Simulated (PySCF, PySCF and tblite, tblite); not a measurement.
# C5H9FO: conformers and averaged spectra, part 2 of 4

PySCF and tblite. Atoms count from 0. The steps go on from the part before.

### 10 Shieldings, conformer 1: PBE0/pcSseg-1

What the job is given:

```
{"job": {"xc": "PBE0", "basis": "pcSseg-1", "kind": "nmr", "pop": true}, "charge": 0, "multiplicity": 1}
F      1.194479     1.767211     0.595133
C      1.094415     0.932769    -0.505201
C      1.272911    -0.497841    -0.030360
C      0.085108    -0.933864     0.819025
C     -1.211662    -0.652736     0.067272
C     -1.250458     0.797529    -0.380392
O     -0.104411     1.146315    -1.141409
H      1.878961     1.237298    -1.216510
H      1.358154    -1.135440    -0.925816
H      2.221716    -0.575640     0.521487
H      0.168325    -1.999467     1.082688
H      0.092904    -0.368770     1.766164
H     -1.277606    -1.305420    -0.820462
H     -2.092249    -0.868185     0.693516
H     -2.112330     0.998149    -1.031915
H     -1.325856     1.467038     0.495371
```

What it wrote:

```text
coarse grid: 13184 points
cycle   1  E = -370.4204782161  dE =  9.143e-01  |g| = 7.070e-01  |ddm| = 3.408e+00
cycle   2  E = -370.3592724656  dE =  6.121e-02  |g| = 9.532e-01  |ddm| = 1.095e+00
cycle   3  E = -370.5097501755  dE = -1.505e-01  |g| = 6.788e-02  |ddm| = 6.552e-01
cycle   4  E = -370.5104388928  dE = -6.887e-04  |g| = 3.352e-02  |ddm| = 6.511e-02
cycle   5  E = -370.5106745015  dE = -2.356e-04  |g| = 7.612e-03  |ddm| = 2.970e-02
cycle   6  E = -370.5106834866  dE = -8.985e-06  |g| = 2.918e-03  |ddm| = 6.878e-03
final grid: 127200 points
cycle   7  E = -370.5720087419  dE = -3.946e-05  |g| = 1.260e-02  |ddm| = 2.948e-02
cycle   8  E = -370.5719760985  dE =  3.264e-05  |g| = 1.857e-02  |ddm| = 1.943e-02
cycle   9  E = -370.5720380340  dE = -6.194e-05  |g| = 1.088e-03  |ddm| = 1.211e-02
cycle  10  E = -370.5720382705  dE = -2.365e-07  |g| = 3.519e-04  |ddm| = 1.159e-03
cycle  11  E = -370.5720382937  dE = -2.323e-08  |g| = 8.198e-05  |ddm| = 3.210e-04
cycle  12  E = -370.5720382946  dE = -8.365e-10  |g| = 3.278e-05  |ddm| = 6.243e-05
cycle  13  E = -370.5720382948  dE = -1.692e-10  |g| = 4.436e-06  |ddm| = 2.583e-05
converged SCF energy = -370.5720382948

GIAO shielding tensors (ppm)
atom      isotropic    diamagn.    paramagn.     s11        s22        s33       span
  0 F      337.393     475.978    -138.585    240.159    366.659    405.362    165.203
  1 C       77.272     240.972    -163.700     51.668     75.085    105.064     53.396
  2 C      152.521     248.906     -96.386    138.088    155.262    164.212     26.124
  3 C      165.164     246.260     -81.096    156.024    166.743    172.724     16.700
  4 C      157.433     248.028     -90.595    150.526    156.792    164.982     14.456
  5 C      122.929     243.742    -120.814     98.060    114.358    156.368     58.308
  6 O      247.218     396.024    -148.806    173.225    248.251    320.176    146.951
  7 H       25.834      27.972      -2.138     22.819     24.249     30.434      7.615
  8 H       29.886      30.389      -0.502     26.725     27.653     35.281      8.556
  9 H       29.678      29.436       0.243     26.310     27.142     35.583      9.273
 10 H       29.846      29.450       0.397     25.002     27.436     37.101     12.099
 11 H       29.428      30.201      -0.774     26.006     27.824     34.454      8.448
 12 H       29.672      30.052      -0.380     25.902     27.802     35.312      9.410
 13 H       30.044      29.394       0.650     26.035     27.366     36.732     10.697
 14 H       27.701      28.293      -0.592     23.036     26.749     33.317     10.281
 15 H       27.287      29.321      -2.035     23.147     26.506     32.207      9.060
```

Wall time 20 s (1 thread of Arm Neoverse V2, shared host); peak memory 0.96 GiB.

This run: HOMO -7.81 eV, LUMO 1.35 eV; dipole 1.98 D.

### 11 Single-point energy, conformer 1: PBE0/def2-TZVP

Changed since step 10:

```diff
@@ -1,2 +1,2 @@
-{"job": {"xc": "PBE0", "basis": "pcSseg-1", "kind": "nmr", "pop": true}, "charge": 0, "multiplicity": 1}
+{"job": {"xc": "PBE0", "basis": "def2-TZVP", "kind": "sp"}, "charge": 0, "multiplicity": 1}
 F      1.194479     1.767211     0.595133
```

What it wrote:

```text
coarse grid: 13184 points
cycle   1  E = -370.6658328726  dE =  9.066e-01  |g| = 7.314e-01  |ddm| = 2.925e+00
cycle   2  E = -370.5892566640  dE =  7.658e-02  |g| = 1.019e+00  |ddm| = 1.368e+00
cycle   3  E = -370.7601021632  dE = -1.708e-01  |g| = 7.464e-02  |ddm| = 8.768e-01
cycle   4  E = -370.7608891357  dE = -7.870e-04  |g| = 3.836e-02  |ddm| = 7.259e-02
cycle   5  E = -370.7611926545  dE = -3.035e-04  |g| = 9.618e-03  |ddm| = 3.289e-02
cycle   6  E = -370.7612077754  dE = -1.512e-05  |g| = 3.148e-03  |ddm| = 8.266e-03
cycle   7  E = -370.7612093446  dE = -1.569e-06  |g| = 5.447e-04  |ddm| = 2.605e-03
final grid: 127200 points
cycle   8  E = -370.7551502399  dE = -9.268e-05  |g| = 1.121e-02  |ddm| = 7.836e-02
cycle   9  E = -370.7551271516  dE =  2.309e-05  |g| = 1.585e-02  |ddm| = 1.678e-02
cycle  10  E = -370.7551744716  dE = -4.732e-05  |g| = 1.104e-03  |ddm| = 9.749e-03
cycle  11  E = -370.7551746665  dE = -1.949e-07  |g| = 4.707e-04  |ddm| = 1.381e-03
cycle  12  E = -370.7551747103  dE = -4.380e-08  |g| = 1.140e-04  |ddm| = 5.333e-04
cycle  13  E = -370.7551747121  dE = -1.807e-09  |g| = 4.307e-05  |ddm| = 1.222e-04
cycle  14  E = -370.7551747124  dE = -2.823e-10  |g| = 6.358e-06  |ddm| = 3.478e-05
converged SCF energy = -370.7551747124
```

Run time: 23 s. Hardware: 1 thread of Arm Neoverse V2, shared host; peak memory 1 GiB.

Key values: HOMO -7.79 eV, LUMO 1.13 eV; dipole 1.97 D.

### 12 Shieldings, conformer 2: PBE0/pcSseg-1

What the job is given:

```
{"job": {"xc": "PBE0", "basis": "pcSseg-1", "kind": "nmr", "pop": false}, "charge": 0, "multiplicity": 1}
F     -1.554893     1.962746    -0.618013
C     -1.118301     1.026120     0.295433
C     -1.174316    -0.349126    -0.359425
C     -0.114487    -1.252657     0.255243
C      1.280077    -0.657874     0.019578
C      1.185230     0.867968    -0.074901
O      0.139421     1.353599     0.744662
H     -1.783714     1.102572     1.171945
H     -2.187164    -0.765966    -0.262097
H     -0.990806    -0.216137    -1.438808
H     -0.304391    -1.339102     1.337863
H     -0.183110    -2.271741    -0.153087
H      1.960184    -0.954528     0.832618
H      1.714827    -1.046009    -0.916502
H      2.104681     1.358404     0.271950
H      1.019164     1.190672    -1.117870
```

What it wrote:

```text
coarse grid: 13184 points
cycle   1  E = -370.4140926646  dE =  9.093e-01  |g| = 7.050e-01  |ddm| = 3.411e+00
cycle   2  E = -370.3515337697  dE =  6.256e-02  |g| = 9.559e-01  |ddm| = 1.085e+00
cycle   3  E = -370.5024687183  dE = -1.509e-01  |g| = 7.058e-02  |ddm| = 6.506e-01
cycle   4  E = -370.5032059479  dE = -7.372e-04  |g| = 3.637e-02  |ddm| = 7.001e-02
cycle   5  E = -370.5034734049  dE = -2.675e-04  |g| = 7.403e-03  |ddm| = 3.039e-02
cycle   6  E = -370.5034810516  dE = -7.647e-06  |g| = 3.127e-03  |ddm| = 6.731e-03
final grid: 127200 points
cycle   7  E = -370.5649300830  dE = -4.777e-05  |g| = 1.239e-02  |ddm| = 3.121e-02
cycle   8  E = -370.5648992377  dE =  3.085e-05  |g| = 1.822e-02  |ddm| = 1.853e-02
cycle   9  E = -370.5649584903  dE = -5.925e-05  |g| = 1.101e-03  |ddm| = 1.146e-02
cycle  10  E = -370.5649587350  dE = -2.448e-07  |g| = 3.580e-04  |ddm| = 1.202e-03
cycle  11  E = -370.5649587602  dE = -2.519e-08  |g| = 9.397e-05  |ddm| = 3.482e-04
cycle  12  E = -370.5649587614  dE = -1.186e-09  |g| = 3.556e-05  |ddm| = 7.683e-05
cycle  13  E = -370.5649587616  dE = -1.913e-10  |g| = 4.825e-06  |ddm| = 2.716e-05
converged SCF energy = -370.5649587616

GIAO shielding tensors (ppm)
atom      isotropic    diamagn.    paramagn.     s11        s22        s33       span
  0 F      319.327     473.127    -153.800    230.072    349.022    378.885    148.813
  1 C       75.687     241.260    -165.573     48.628     74.141    104.291     55.663
  2 C      155.517     250.627     -95.109    140.254    158.006    168.292     28.037
  3 C      168.019     247.137     -79.118    161.805    168.042    174.210     12.405
  4 C      160.863     247.971     -87.109    149.225    165.277    168.085     18.859
  5 C      126.981     244.623    -117.642     98.074    116.563    166.305     68.231
  6 O      254.053     396.185    -142.133    182.302    274.850    305.005    122.703
  7 H       25.787      28.492      -2.704     22.713     24.515     30.134      7.421
  8 H       29.529      29.664      -0.135     25.455     27.613     35.518     10.063
  9 H       29.833      30.972      -1.139     26.815     28.089     34.595      7.780
 10 H       30.033      30.389      -0.356     25.666     27.637     36.795     11.129
 11 H       29.827      29.566       0.261     25.024     27.512     36.944     11.919
 12 H       29.501      29.514      -0.013     24.826     27.406     36.271     11.444
 13 H       30.020      29.917       0.102     25.765     27.760     36.534     10.769
 14 H       27.633      28.362      -0.729     22.882     26.738     33.278     10.396
 15 H       27.586      29.835      -2.249     23.150     26.962     32.647      9.497
```

Run time: 18 s. Hardware: 1 thread of Arm Neoverse V2, shared host; peak memory 0.97 GiB.

This run: HOMO -8.13 eV, LUMO 1.25 eV; dipole 2.48 D.

### 13 Single-point energy, conformer 2: PBE0/def2-TZVP

Changed since step 12:

```diff
@@ -1,2 +1,2 @@
-{"job": {"xc": "PBE0", "basis": "pcSseg-1", "kind": "nmr", "pop": false}, "charge": 0, "multiplicity": 1}
+{"job": {"xc": "PBE0", "basis": "def2-TZVP", "kind": "sp"}, "charge": 0, "multiplicity": 1}
 F     -1.554893     1.962746    -0.618013
```

What it wrote:

```text
coarse grid: 13184 points
cycle   1  E = -370.6598243672  dE =  9.020e-01  |g| = 7.286e-01  |ddm| = 2.945e+00
cycle   2  E = -370.5820343454  dE =  7.779e-02  |g| = 1.021e+00  |ddm| = 1.528e+00
cycle   3  E = -370.7529742247  dE = -1.709e-01  |g| = 7.715e-02  |ddm| = 9.841e-01
cycle   4  E = -370.7537977239  dE = -8.235e-04  |g| = 4.200e-02  |ddm| = 8.251e-02
cycle   5  E = -370.7541519370  dE = -3.542e-04  |g| = 9.267e-03  |ddm| = 3.507e-02
cycle   6  E = -370.7541644998  dE = -1.256e-05  |g| = 3.374e-03  |ddm| = 9.450e-03
cycle   7  E = -370.7541664345  dE = -1.935e-06  |g| = 5.556e-04  |ddm| = 2.947e-03
final grid: 127200 points
cycle   8  E = -370.7488340300  dE = -1.070e-04  |g| = 1.145e-02  |ddm| = 9.438e-02
cycle   9  E = -370.7488106508  dE =  2.338e-05  |g| = 1.609e-02  |ddm| = 1.788e-02
cycle  10  E = -370.7488601278  dE = -4.948e-05  |g| = 1.167e-03  |ddm| = 9.756e-03
cycle  11  E = -370.7488603499  dE = -2.221e-07  |g| = 4.633e-04  |ddm| = 1.574e-03
cycle  12  E = -370.7488603929  dE = -4.301e-08  |g| = 1.296e-04  |ddm| = 5.511e-04
cycle  13  E = -370.7488603955  dE = -2.636e-09  |g| = 5.014e-05  |ddm| = 1.437e-04
cycle  14  E = -370.7488603959  dE = -3.579e-10  |g| = 7.453e-06  |ddm| = 5.508e-05
converged SCF energy = -370.7488603959
```

Run time: 22 s. Hardware: 1 thread of Arm Neoverse V2, shared host; peak memory 1 GiB.

Key values: HOMO -8.11 eV, LUMO 1.06 eV; dipole 2.44 D.

### 14 Shieldings, conformer 3: PBE0/pcSseg-1

What the job is given:

```
{"job": {"xc": "PBE0", "basis": "pcSseg-1", "kind": "nmr", "pop": false}, "charge": 0, "multiplicity": 1}
F     -2.436603     0.757791    -1.093090
C     -1.340208     0.608404    -0.310576
C     -1.050405    -0.860486    -0.084555
C      0.258000    -1.018674     0.683972
C      1.367673    -0.229876    -0.002918
C      0.912418     1.199954    -0.249453
O     -0.296062     1.238092    -0.971099
H     -1.539234     1.124431     0.655587
H     -1.895528    -1.326797     0.444859
H     -0.977006    -1.328710    -1.080258
H      0.125141    -0.640115     1.713955
H      0.525378    -2.082450     0.777674
H      2.289921    -0.230093     0.600104
H      1.611343    -0.695359    -0.972652
H      0.791423     1.728788     0.719831
H      1.646147     1.764043    -0.842793
```

What it wrote:

```text
coarse grid: 13184 points
cycle   1  E = -370.4147449257  dE =  9.481e-01  |g| = 7.105e-01  |ddm| = 3.401e+00
cycle   2  E = -370.3425183030  dE =  7.223e-02  |g| = 9.854e-01  |ddm| = 1.234e+00
cycle   3  E = -370.5054598193  dE = -1.629e-01  |g| = 7.919e-02  |ddm| = 7.772e-01
cycle   4  E = -370.5064030799  dE = -9.433e-04  |g| = 3.962e-02  |ddm| = 8.188e-02
cycle   5  E = -370.5067282117  dE = -3.251e-04  |g| = 6.829e-03  |ddm| = 3.424e-02
cycle   6  E = -370.5067348713  dE = -6.660e-06  |g| = 2.723e-03  |ddm| = 5.983e-03
final grid: 127200 points
cycle   7  E = -370.5669968199  dE = -3.908e-05  |g| = 1.164e-02  |ddm| = 3.133e-02
cycle   8  E = -370.5669695213  dE =  2.730e-05  |g| = 1.710e-02  |ddm| = 1.817e-02
cycle   9  E = -370.5670213761  dE = -5.185e-05  |g| = 9.719e-04  |ddm| = 1.155e-02
cycle  10  E = -370.5670215760  dE = -1.999e-07  |g| = 2.603e-04  |ddm| = 1.184e-03
cycle  11  E = -370.5670215904  dE = -1.437e-08  |g| = 6.923e-05  |ddm| = 2.810e-04
cycle  12  E = -370.5670215912  dE = -7.969e-10  |g| = 2.791e-05  |ddm| = 6.774e-05
converged SCF energy = -370.5670215912

GIAO shielding tensors (ppm)
atom      isotropic    diamagn.    paramagn.     s11        s22        s33       span
  0 F      323.573     469.845    -146.272    249.075    355.537    366.106    117.031
  1 C       73.287     240.732    -167.445     56.581     67.970     95.310     38.729
  2 C      151.036     249.179     -98.143    143.613    148.010    161.485     17.872
  3 C      160.596     247.624     -87.029    154.513    157.891    169.382     14.868
  4 C      157.756     248.398     -90.642    149.495    157.527    166.247     16.752
  5 C      117.249     244.298    -127.049     88.723    110.294    152.729     64.006
  6 O      243.680     397.070    -153.390    213.498    224.988    292.555     79.056
  7 H       26.358      29.100      -2.742     23.646     25.535     29.894      6.248
  8 H       29.688      29.398       0.289     25.518     28.013     35.532     10.014
  9 H       29.916      30.051      -0.135     26.700     28.408     34.640      7.940
 10 H       29.992      30.696      -0.704     26.277     28.163     35.536      9.260
 11 H       29.580      29.576       0.004     24.730     27.232     36.778     12.048
 12 H       30.214      29.577       0.637     26.128     27.544     36.970     10.842
 13 H       29.855      30.206      -0.351     26.229     27.648     35.688      9.459
 14 H       27.934      29.493      -1.559     23.088     27.424     33.292     10.204
 15 H       27.253      28.163      -0.910     22.425     26.412     32.920     10.495
```

Wall time 17 s (1 thread of Arm Neoverse V2, shared host); peak memory 0.97 GiB.

Key values: HOMO -7.54 eV, LUMO 1.31 eV; dipole 3.09 D.

### 15 Single-point energy, conformer 3: PBE0/def2-TZVP

Changed since step 14:

```diff
@@ -1,2 +1,2 @@
-{"job": {"xc": "PBE0", "basis": "pcSseg-1", "kind": "nmr", "pop": false}, "charge": 0, "multiplicity": 1}
+{"job": {"xc": "PBE0", "basis": "def2-TZVP", "kind": "sp"}, "charge": 0, "multiplicity": 1}
 F     -2.436603     0.757791    -1.093090
```

What it wrote:

```text
coarse grid: 13184 points
cycle   1  E = -370.6617975855  dE =  9.406e-01  |g| = 7.345e-01  |ddm| = 2.910e+00
cycle   2  E = -370.5728745102  dE =  8.892e-02  |g| = 1.051e+00  |ddm| = 1.596e+00
cycle   3  E = -370.7571023073  dE = -1.842e-01  |g| = 8.855e-02  |ddm| = 1.069e+00
cycle   4  E = -370.7582313411  dE = -1.129e-03  |g| = 4.619e-02  |ddm| = 9.587e-02
cycle   5  E = -370.7586641999  dE = -4.329e-04  |g| = 8.794e-03  |ddm| = 4.031e-02
cycle   6  E = -370.7586755631  dE = -1.136e-05  |g| = 3.035e-03  |ddm| = 7.644e-03
cycle   7  E = -370.7586770646  dE = -1.502e-06  |g| = 6.287e-04  |ddm| = 2.875e-03
final grid: 127200 points
cycle   8  E = -370.7515618046  dE = -9.205e-05  |g| = 1.120e-02  |ddm| = 9.115e-02
cycle   9  E = -370.7515372014  dE =  2.460e-05  |g| = 1.613e-02  |ddm| = 1.791e-02
cycle  10  E = -370.7515858890  dE = -4.869e-05  |g| = 1.134e-03  |ddm| = 1.016e-02
cycle  11  E = -370.7515861160  dE = -2.270e-07  |g| = 3.864e-04  |ddm| = 1.751e-03
cycle  12  E = -370.7515861471  dE = -3.109e-08  |g| = 9.838e-05  |ddm| = 5.054e-04
cycle  13  E = -370.7515861487  dE = -1.595e-09  |g| = 4.029e-05  |ddm| = 1.242e-04
cycle  14  E = -370.7515861489  dE = -2.384e-10  |g| = 6.277e-06  |ddm| = 4.676e-05
converged SCF energy = -370.7515861489
```

It took 22 s on 1 thread of Arm Neoverse V2, shared host; peak memory 1 GiB.

In short: HOMO -7.53 eV, LUMO 1.09 eV; dipole 3.01 D.

### 16 Shieldings, conformer 4: PBE0/pcSseg-1

What the job is given:

```
{"job": {"xc": "PBE0", "basis": "pcSseg-1", "kind": "nmr", "pop": false}, "charge": 0, "multiplicity": 1}
F     -0.987156    -1.272570     1.421999
C     -1.074133    -1.026189     0.059709
C     -1.325658     0.465547    -0.151648
C     -0.011717     1.223773    -0.353403
C      1.101111     0.525299     0.414156
C      1.282528    -0.882098    -0.141570
O      0.060000    -1.477580    -0.562405
H     -1.901235    -1.644829    -0.322772
H     -1.988491     0.597687    -1.020113
H     -1.873132     0.834019     0.729351
H      0.248072     1.243705    -1.425339
H     -0.118369     2.272442    -0.038360
H      2.054598     1.070398     0.339775
H      0.834924     0.478380     1.482263
H      1.919789    -0.858068    -1.040388
H      1.771272    -1.540972     0.597336
```

What it wrote:

```text
coarse grid: 13184 points
cycle   1  E = -370.4136216841  dE =  9.052e-01  |g| = 7.087e-01  |ddm| = 3.411e+00
cycle   2  E = -370.3527538845  dE =  6.087e-02  |g| = 9.541e-01  |ddm| = 1.050e+00
cycle   3  E = -370.5029473022  dE = -1.502e-01  |g| = 6.695e-02  |ddm| = 6.327e-01
cycle   4  E = -370.5036186362  dE = -6.713e-04  |g| = 3.324e-02  |ddm| = 6.643e-02
cycle   5  E = -370.5038509050  dE = -2.323e-04  |g| = 7.457e-03  |ddm| = 2.965e-02
cycle   6  E = -370.5038594439  dE = -8.539e-06  |g| = 2.942e-03  |ddm| = 6.698e-03
final grid: 127200 points
cycle   7  E = -370.5643462934  dE = -3.822e-05  |g| = 1.235e-02  |ddm| = 3.185e-02
cycle   8  E = -370.5643148878  dE =  3.141e-05  |g| = 1.823e-02  |ddm| = 1.912e-02
cycle   9  E = -370.5643745688  dE = -5.968e-05  |g| = 1.100e-03  |ddm| = 1.188e-02
cycle  10  E = -370.5643748166  dE = -2.478e-07  |g| = 3.059e-04  |ddm| = 1.141e-03
cycle  11  E = -370.5643748339  dE = -1.722e-08  |g| = 8.373e-05  |ddm| = 2.737e-04
cycle  12  E = -370.5643748348  dE = -9.137e-10  |g| = 3.053e-05  |ddm| = 6.166e-05
converged SCF energy = -370.5643748348

GIAO shielding tensors (ppm)
atom      isotropic    diamagn.    paramagn.     s11        s22        s33       span
  0 F      301.292     476.621    -175.329    210.258    329.142    364.476    154.218
  1 C       76.883     240.863    -163.979     49.417     72.906    108.327     58.910
  2 C      152.000     248.478     -96.478    138.348    150.848    166.804     28.456
  3 C      166.297     246.484     -80.187    162.463    166.498    169.930      7.467
  4 C      161.978     249.588     -87.611    157.726    163.838    164.368      6.642
  5 C      120.808     241.916    -121.108     96.126    108.705    157.595     61.469
  6 O      264.890     396.587    -131.697    201.170    258.945    334.555    133.386
  7 H       25.758      27.834      -2.076     22.980     23.915     30.378      7.397
  8 H       29.498      29.556      -0.058     25.300     27.672     35.523     10.223
  9 H       29.576      29.613      -0.037     25.564     28.068     35.097      9.532
 10 H       29.927      30.226      -0.299     25.818     27.505     36.458     10.641
 11 H       29.700      29.408       0.292     25.137     27.227     36.737     11.600
 12 H       30.015      29.681       0.334     26.034     27.063     36.948     10.914
 13 H       29.339      30.814      -1.474     26.214     27.449     34.355      8.142
 14 H       27.493      28.753      -1.259     22.653     26.607     33.220     10.566
 15 H       27.230      28.344      -1.114     22.822     25.871     32.997     10.175
```

Run time: 18 s. Hardware: 1 thread of Arm Neoverse V2, shared host; peak memory 0.97 GiB.

This run: HOMO -7.70 eV, LUMO 1.32 eV; dipole 1.94 D.

### 17 Single-point energy, conformer 4: PBE0/def2-TZVP

Changed since step 16:

```diff
@@ -1,2 +1,2 @@
-{"job": {"xc": "PBE0", "basis": "pcSseg-1", "kind": "nmr", "pop": false}, "charge": 0, "multiplicity": 1}
+{"job": {"xc": "PBE0", "basis": "def2-TZVP", "kind": "sp"}, "charge": 0, "multiplicity": 1}
 F     -0.987156    -1.272570     1.421999
```

What it wrote:

```text
coarse grid: 13184 points
cycle   1  E = -370.6592794943  dE =  8.972e-01  |g| = 7.330e-01  |ddm| = 2.939e+00
cycle   2  E = -370.5827782376  dE =  7.650e-02  |g| = 1.021e+00  |ddm| = 1.428e+00
cycle   3  E = -370.7535577694  dE = -1.708e-01  |g| = 7.374e-02  |ddm| = 9.312e-01
cycle   4  E = -370.7543267152  dE = -7.689e-04  |g| = 3.805e-02  |ddm| = 7.439e-02
cycle   5  E = -370.7546257401  dE = -2.990e-04  |g| = 9.458e-03  |ddm| = 3.403e-02
cycle   6  E = -370.7546402675  dE = -1.453e-05  |g| = 3.191e-03  |ddm| = 8.614e-03
cycle   7  E = -370.7546419106  dE = -1.643e-06  |g| = 5.196e-04  |ddm| = 2.398e-03
final grid: 127200 points
cycle   8  E = -370.7475093034  dE = -9.456e-05  |g| = 1.074e-02  |ddm| = 9.161e-02
cycle   9  E = -370.7474880084  dE =  2.129e-05  |g| = 1.516e-02  |ddm| = 1.681e-02
cycle  10  E = -370.7475322024  dE = -4.419e-05  |g| = 1.030e-03  |ddm| = 9.493e-03
cycle  11  E = -370.7475323650  dE = -1.625e-07  |g| = 4.787e-04  |ddm| = 1.511e-03
cycle  12  E = -370.7475324099  dE = -4.492e-08  |g| = 1.065e-04  |ddm| = 5.523e-04
cycle  13  E = -370.7475324114  dE = -1.498e-09  |g| = 4.384e-05  |ddm| = 9.418e-05
cycle  14  E = -370.7475324117  dE = -2.884e-10  |g| = 5.853e-06  |ddm| = 3.601e-05
converged SCF energy = -370.7475324117
```

Wall time 23 s (1 thread of Arm Neoverse V2, shared host); peak memory 1 GiB.

In short: HOMO -7.68 eV, LUMO 1.13 eV; dipole 1.90 D.

(Part 2 of 4 ends here.)
